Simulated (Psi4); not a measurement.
# BCl3 (boron trichloride): r2SCAN/cc-pCVQZ (density fitting, sweep point 7)

Aim: the vertical ionisation energy of BCl3 (boron trichloride) at r2SCAN/cc-pCVQZ (density fitting, sweep point 7), from 2 runs. 

Program for the calculation: Psi4 1.11.

## Step 1: The molecule

BCl3 has 4 atoms, charge 0, and is taken as a singlet. SMILES: `ClB(Cl)Cl`. The shape is that of a PBE0-D4/def2-TZVP optimisation.

Bond lengths: Cl1–B2 1.737 Å, B2–Cl3 1.737 Å, B2–Cl4 1.737 Å. Angles: Cl1–B2–Cl3 120.0°, Cl1–B2–Cl4 120.0°, Cl3–B2–Cl4 120.0°.

## Step 2: The energy at r2SCAN/cc-pCVQZ (density fitting, sweep point 7)

File input.in:

```
memory 1600 MB

molecule geom {
  Cl    -0.48739816     0.97593016     3.09601390
  B      0.00000000     0.00000000    -0.00001890
  Cl     1.78014091    -2.68919366    -0.61227126
  Cl    -1.29276164     1.71324460    -2.48370484
  units au
  symmetry c1
}

set basis cc-pCVQZ
set puream true
set scf_type df
set dft_radial_points 99
set dft_spherical_points 590

e_tot, wfn = energy("r2scan", return_wfn=True)
```

On the command line:

```bash
$ psi4 -i input.in -o input.out -n 1
```

input.out (excerpt; [...] marks lines left out):

```text
[...]
  Running in c1 symmetry.
[...]
  Nuclear repulsion =  230.173161837595160
[...]
  Multiplicity = 1
[...]
  Nalpha       = 28
  Nbeta        = 28
[...]
    Number of basis functions: 411
[...]
   @DF-RKS iter   1: -1405.43800239668576    6.37811e-02   1.52478e-03 ADIIS/DIIS
[...]
   @DF-RKS iter   7: -1405.56020503843547   -3.18855e-07   1.52421e-07 DIIS
[...]
    Orbital Energies [Eh]
    ---------------------
    Doubly Occupied:
       1A   -101.211291     2A   -101.211290     3A   -101.211289
       4A     -9.391688     5A     -9.391688     6A     -9.391686
       7A     -7.133224     8A     -7.133223     9A     -7.133221
      10A     -7.128984    11A     -7.128984    12A     -7.128982
      13A     -7.126936    14A     -7.126935    15A     -7.126934
      16A     -6.776179    17A     -0.860450    18A     -0.811007
      19A     -0.811002    20A     -0.504813    21A     -0.433553
      22A     -0.433550    23A     -0.387962    24A     -0.328730
      25A     -0.328728    26A     -0.325689    27A     -0.325686
      28A     -0.295085
[...]
  @DF-RKS Final Energy: -1405.56020503843547
   => Energetics <=
    Nuclear Repulsion Energy =            230.1731618375951598
    One-Electron Energy =               -2397.9903719635167363
    Two-Electron Energy =                 851.0535601770047833
    DFT Exchange-Correlation Energy =     -88.7965550895186624
    Empirical Dispersion Energy =           0.0000000000000000
    VV10 Nonlocal Energy =                  0.0000000000000000
    Total Energy =                      -1405.5602050384354698
[...]
 Multipole Moments:
 ------------------------------------------------------------------------------------
     Multipole            Electronic (a.u.)      Nuclear  (a.u.)        Total (a.u.)
 ------------------------------------------------------------------------------------
 L = 1.  Multiply by 2.5417464519 to convert [e a0] to [Debye]
 Dipole X            :         -0.0000180           -0.0000020           -0.0000200
 Dipole Y            :          0.0000317           -0.0000020            0.0000297
 Dipole Z            :         -0.0000640            0.0000100           -0.0000540
 Magnitude           :                                                    0.0000647
[...]
```

Wall time 41 s (1 thread of Intel Xeon 6975P-C (Granite Rapids), shared host); peak memory 1.4 GiB.

## Step 3: The doublet cation, same level

File bcl3.inp:

```
memory 1600 MB

molecule {
  1 2
  Cl    -0.48739816     0.97593016     3.09601390
  B      0.00000000     0.00000000    -0.00001890
  Cl     1.78014091    -2.68919366    -0.61227126
  Cl    -1.29276164     1.71324460    -2.48370484
  units au
  symmetry c1
}

set globals {
  basis cc-pCVQZ
  reference uks
  puream true
  scf_type df
  dft_radial_points 99
  dft_spherical_points 590
  maxiter 100
}

energy('r2scan')
```

On the command line:

```bash
$ psi4 -n 1 bcl3.inp bcl3.out
```

bcl3.out (excerpt; [...] marks lines left out):

```text
[...]
  Running in c1 symmetry.
[...]
  Nuclear repulsion =  230.173161837595160
[...]
  Multiplicity = 2
[...]
  Nalpha       = 28
  Nbeta        = 27
[...]
    Number of basis functions: 411
[...]
   @DF-UKS iter   1: -1405.08671058509708    4.15073e-01   1.23504e-03 DIIS/ADIIS
[...]
   @DF-UKS iter  10: -1405.15431682555504   -6.45895e-07   5.55507e-08 DIIS
[...]
   @S^2 Observed:                7.537623942E-01
[...]
    Orbital Energies [Eh]
    ---------------------
    Alpha Occupied:
       1A   -101.475723     2A   -101.475723     3A   -101.475722
       4A     -9.652188     5A     -9.652188     6A     -9.652187
       7A     -7.394234     8A     -7.394233     9A     -7.394232
      10A     -7.392512    11A     -7.392511    12A     -7.392510
      13A     -7.387630    14A     -7.387630    15A     -7.387629
      16A     -7.009905    17A     -1.108794    18A     -1.062030
      19A     -1.062027    20A     -0.741878    21A     -0.674069
      22A     -0.674066    23A     -0.619018    24A     -0.581638
      25A     -0.581636    26A     -0.560062    27A     -0.560060
      28A     -0.554893
    Alpha Virtual:
[...]
  @DF-UKS Final Energy: -1405.15431682555504
   => Energetics <=
    Nuclear Repulsion Energy =            230.1731618375951598
    One-Electron Energy =               -2383.9650084437798796
    Two-Electron Energy =                 837.0672926330479413
    DFT Exchange-Correlation Energy =     -88.4297628524184915
    Empirical Dispersion Energy =           0.0000000000000000
    VV10 Nonlocal Energy =                  0.0000000000000000
    Total Energy =                      -1405.1543168255550427
[...]
 Multipole Moments:
 ------------------------------------------------------------------------------------
     Multipole            Electronic (a.u.)      Nuclear  (a.u.)        Total (a.u.)
 ------------------------------------------------------------------------------------
 L = 1.  Multiply by 2.5417464519 to convert [e a0] to [Debye]
 Dipole X            :         -0.0000014           -0.0000020           -0.0000034
 Dipole Y            :          0.0000090           -0.0000020            0.0000070
 Dipole Z            :         -0.0000301            0.0000100           -0.0000200
 Magnitude           :                                                    0.0000215
[...]
```

It took 84 s on 1 thread of Intel Xeon 6975P-C (Granite Rapids), shared host; peak memory 1.4 GiB.

## Step 4: Summary of results

At r2SCAN/cc-pCVQZ (density fitting, sweep point 7):

| quantity | value |
| --- | --- |
| singlet BCl3: total energy | -1405.56021 Eh |
| singlet BCl3: dipole moment | 0.00 D |
| singlet BCl3: HOMO energy | -8.03 eV |
| singlet BCl3: LUMO energy | -2.39 eV |
| singlet BCl3: HOMO–LUMO gap | 5.64 eV |
| doublet cation: total energy | -1405.15432 Eh |
| doublet cation: HOMO energy (highest over α and β) | -15.04 eV |
| doublet cation: LUMO energy (lowest over α and β) | -14.07 eV |
| doublet cation: ⟨S²⟩ | 0.754 |
| vertical ionisation energy (to the doublet cation) | 11.045 eV |

**Reading.** The vertical ionisation energy comes to 11.04 eV (255 kcal/mol). The negative HOMO energy of the first species, 8.03 eV, lies 3.02 eV below that difference.
